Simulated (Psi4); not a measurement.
# BaO (SMILES [O][Ba]) at MN15/def2-TZVP (core potential, sweep point 3)

Wanted: a structure relaxation of BaO. The job is set up through a Python script.

The results are computed with Psi4 1.11.

## (1) The structure to begin with

The species is BaO (2 atoms), typed as a singlet with charge 0. SMILES: `[O][Ba]`. The shape comes from GFN2-xTB, which is rough for such elements, and wasn't checked as a minimum. The run starts from this shape.

Bond lengths: O1–Ba2 2.101 Å.

## (2) A geometry optimisation at MN15/def2-TZVP (core potential, sweep point 3)

Contents of calc.py:

```python
import psi4

psi4.set_memory('1600 MB')
psi4.set_num_threads(1)
psi4.set_output_file('psi4.out', False)

geom = psi4.geometry("""
0 1
O      0.000000     0.000000     0.000000
Ba     0.000000     0.000000     2.100710
symmetry c1
""")

options = {'puream': True, 'scf_type': 'pk', 'dft_radial_points': 99, 'dft_spherical_points': 590, 'g_convergence': 'gau_tight', 'geom_maxiter': 50}
psi4.set_options(options)

energy_value = psi4.optimize('mn15/def2-TZVP')
print('E =', round(energy_value, 9))
print(geom.to_string(dtype='xyz', units='Angstrom'))
```

On the command line:

```sh
$ python calc.py
```

psi4.out:

```text
Psi4 1.11 release

gradient() will perform analytic gradient computation.

   => Loading Basis Set <=

    Name: DEF2-TZVP
    Role: ORBITAL
    Keyword: BASIS

    !!!  WARNING: ECP capability is in beta. Please check occupations closely.  !!!

         ---------------------------------------------------------
                                   SCF
                              RKS Reference
                        1 Threads,   1525 MiB Core
         ---------------------------------------------------------

  ==> Geometry <==

    Molecular point group: c1
    Full point group: C_inf_v

    Geometry (in Angstrom), charge = 0, multiplicity = 1:

       Center              X                  Y                   Z               Mass
    ------------   -----------------  -----------------  -----------------  -----------------
         O            0.000000000000     0.000000000000    -1.882382242986    15.994914619570
         BA           0.000000000000     0.000000000000     0.218327757014   137.905247000000

  Running in c1 symmetry.

  Rotational constants: A = ************  B =      0.26653  C =      0.26653 [cm^-1]
  Rotational constants: A = ************  B =   7990.26813  C =   7990.26813 [MHz]
  Nuclear repulsion =   20.152318432149134

  Charge       = 0
  Multiplicity = 1
  Electrons    = 18
  Nalpha       = 9
  Nbeta        = 9

  ==> Algorithm <==

  SCF Algorithm Type is PK.
  DIIS enabled.
  MOM disabled.
  Fractional occupation disabled.
  Guess Type is SAD.
  Energy threshold   = 1.00e-08
  Density threshold  = 1.00e-08
  Integral threshold = 1.00e-12

  ==> Primary Basis <==

  Basis Set: DEF2-TZVP
    Blend: DEF2-TZVP
    Number of shells: 25
    Number of basis functions: 71
    Number of Cartesian functions: 82
    Spherical Harmonics?: true
    Max angular momentum: 3

[... 116 lines left out ...]
   @RKS iter  11:  -100.63730356067687   -3.79711e-09   2.50767e-07 DIIS
[... 59 lines left out ...]
 Dipole Z            :         28.1152423          -24.3316986            3.7835437
[... 245 lines left out ...]
   @RKS iter   6:  -100.64766570049879   -6.14874e-06   4.83898e-06 DIIS
[... 28 lines left out ...]
    Total Energy =                       -100.6476663477348268
[... 202 lines left out ...]
   @RKS iter   4:  -100.64882639927004   -2.70041e-05   2.92386e-05 DIIS
[... 28 lines left out ...]
    VV10 Nonlocal Energy =                  0.0000000000000000
[... 202 lines left out ...]
   @RKS iter   3:  -100.64895860285675   -1.87460e-04   3.77349e-05 DIIS
[... 28 lines left out ...]
    Empirical Dispersion Energy =           0.0000000000000000
[... 202 lines left out ...]
   @RKS iter   2:  -100.64895045071019    2.35423e-05   1.33217e-04 ADIIS/DIIS
[... 28 lines left out ...]
    Empirical Dispersion Energy =           0.0000000000000000
[... 184 lines left out ...]
   @RKS iter   2:  -100.64898500440481    3.65837e-06   5.28851e-05 DIIS
[... 28 lines left out ...]
    VV10 Nonlocal Energy =                  0.0000000000000000
[... 184 lines left out ...]
   @RKS iter   3:  -100.64899162747712   -3.95394e-07   1.68817e-06 DIIS
[... 42 lines left out ...]
 Dipole X            :         -0.0000000            0.0000000           -0.0000000
[... 170 lines left out ...]
   @RKS iter   5:  -100.64899165069050   -1.57030e-11   1.41467e-08 DIIS
[... 98 lines left out ...]
    Weights Tolerance      =       1.00E-15
[... 7 lines left out ...]
	total time  =          4 seconds =       0.07 minutes

    			-----------------------------------------

    			 OPTKING 3.0: for geometry optimizations

    			        with contributions from

    			-----------------------------------------

	                            ===> Fragment 1 <==

	 Z (Atomic Numbers)          Masses                          Geom
	       8.000000            15.994915          0.00000000  0.00000000 -3.25829126
	      56.000000            137.905247         0.00000000  0.00000000  0.37791231

	 - Coordinate -           - BOHR/RAD -       - ANG/DEG -
	 R(1,2)           =         3.636204           1.924196

	        --- Internal Coordinate Step in ANG or DEG, aJ/ANG or AJ/DEG ---
	-------------------------------------------------------------------------------
	           Coordinate      Previous         Force          Change          New
	           ----------      --------        ------          ------        ------
	               R(1,2)       1.92420       -0.00002       -0.00001       1.92419
	-------------------------------------------------------------------------------

	                                 ==> Convergence Check <==

	Measures of convergence in internal coordinates in au.

	Criteria marked as inactive (o), active & met (*), and active & unmet ( ).

	----------------------------------------------------------------------------------------------
	   Step    Total Energy     Delta E     Max Force     RMS Force      Max Disp      RMS Disp
	----------------------------------------------------------------------------------------------
	  Convergence Criteria              o    1.50e-05 *    1.00e-05 *    6.00e-05 *    4.00e-05 *
	----------------------------------------------------------------------------------------------
	     8    -100.64899165   -1.53e-08 o    2.49e-06 *    2.49e-06 *    9.80e-06 *    9.80e-06 *  ~
	----------------------------------------------------------------------------------------------

Next Geometry in Ang
	Fragment 1 (Ang)

	    O   0.0000000000   0.0000000000  -1.7242108881
	   Ba   0.0000000000   0.0000000000   0.1999799883

    Final optimized geometry and variables:
    Molecular point group: c1
    Full point group: C_inf_v

    Geometry (in Angstrom), charge = 0, multiplicity = 1:

    O            0.000000000000     0.000000000000    -1.724213482273
    BA           0.000000000000     0.000000000000     0.199982582496

[set-up sections that repeat, and orbital energies of the middle runs, are left out above]
```

The script printed:

```text
Optimizer: Optimization complete!
E = -100.648991651
2
0 1 BaO
O                     0.000000000000     0.000000000000    -1.724213482273
Ba                    0.000000000000     0.000000000000     0.199982582496
```

It took 80 s on 1 thread of Intel Xeon Platinum 8375C at 2.90GHz (Ice Lake), shared host; peak memory 0.83 GiB.

Step by step:

```tsv
step	energy from the first frame kept (eV)	largest force (eV/Å)
0	0.0000	3.2099
1	-0.2820	1.4622
2	-0.3137	0.4657
3	-0.3173	0.2050
4	-0.3179	0.0833
5	-0.3180	0.0363
6	-0.3180	0.0064
7	-0.3180	0.0032
```

After the run. Bond lengths: O1–Ba2 1.924 Å.

## (3) Results

Level: MN15/def2-TZVP (core potential, sweep point 3).

```
               quantity          value
total energy at the end  -100.64899 Eh
          dipole moment         8.01 D
            HOMO energy       -5.34 eV
            LUMO energy       -0.41 eV
          HOMO–LUMO gap        4.94 eV
            bond length        1.924 Å
```

In words: At the final geometry: Bond lengths: O1–Ba2 1.924 Å. The optimisation took 8 steps and changed the energy by -0.318 eV.
